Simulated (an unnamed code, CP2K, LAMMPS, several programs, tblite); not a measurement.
Energy against volume for CdSe in the wurtzite structure, at fixed shape and fractional coordinates, computed by several methods (PBE and r2SCAN, where shown, with plane waves in the unnamed code); the cell shown is that of r2SCAN. With free coordinates or axes held, a curve is too stiff, and on another method's shape its minimum isn't the method's own volume. Space group P6_3mc (No. 186), hexagonal; a = 4.341 Å, c = 7.077 Å in the conventional setting, 28.87 Å³ an atom. Cd has 4 Se at 2.66 Å; Se has 4 Cd at 2.66 Å. No spin polarisation and no zero-point or thermal motion. Energies count from each curve's lowest point; fits are third-order Birch-Murnaghan.

```
Cd Se
1.0
     4.34072    0.00000    0.00000
    -2.17036    3.75918    0.00000
     0.00000    0.00000    7.07665
Cd Se
2 2
Direct
  0.33333 0.66667 0.99952
  0.66667 0.33333 0.49952
  0.33333 0.66667 0.37548
  0.66667 0.33333 0.87548
```

Task: CdTeZnSeHgS0.sw (LAMMPS), on the shape of its own relaxed cell, gives
```tsv
V (Å³/atom)	E (meV/atom)
26.020	18.04
26.850	4.33
27.681	0.00
28.511	4.00
29.341	15.42
```
What equilibrium volume and bulk modulus follow?

Result: V₀ = 27.68 Å³ an atom and B₀ = 54 GPa.

Task: PBE/DZVP (CP2K), on the shape of the cell shown, gives

| V (Å³/atom) | E (meV/atom) |
| --- | --- |
| 25.404 | 145.99 |
| 27.136 | 52.81 |
| 28.868 | 8.63 |
| 30.600 | 0.00 |
| 32.333 | 16.93 |

What equilibrium volume and bulk modulus follow?

Result: V₀ = 30.24 Å³ an atom and B₀ = 44 GPa.

light PBE (260 eV and a coarse mesh), on the shape of the cell shown:
```tsv
V (Å³/atom)	E (meV/atom)
26.559	68.03
27.714	25.91
28.868	5.41
30.023	0.00
31.178	19.85
32.333	18.89
```
The points scatter about the fit by more than 0.3 meV an atom, since at so low a cutoff the number of plane waves jumps with the volume, so no fit is quoted.

GFN1-xTB (tblite), on the shape of the cell shown, as a cluster of 72 atoms at the zone centre:
```csv
V (Å³/atom),E (meV/atom)
25.404,103.86
27.136,33.53
28.868,2.48
30.600,0.00
32.333,18.72
```
This method gives a far smaller gap than DFT in a full basis, or none.
V₀ = 29.89 Å³ an atom and B₀ = 38 GPa.

PBE/SZV (CP2K), on the shape of the cell shown:
```tsv
V (Å³/atom)	E (meV/atom)
25.404	233.65
27.136	102.91
28.868	30.31
30.600	0.00
32.333	0.27
```
V₀ = 31.42 Å³ an atom and B₀ = 44 GPa.

Spin-orbit coupling is left out.

Wall time of the runs: PBE single point in the unnamed code (6 runs, 4 atoms), 1.2 to 2 s each on 2 threads. They ran on Arm Neoverse V2. The times give a sense of scale. The hosts were shared with other jobs. The unnamed code was a development build.
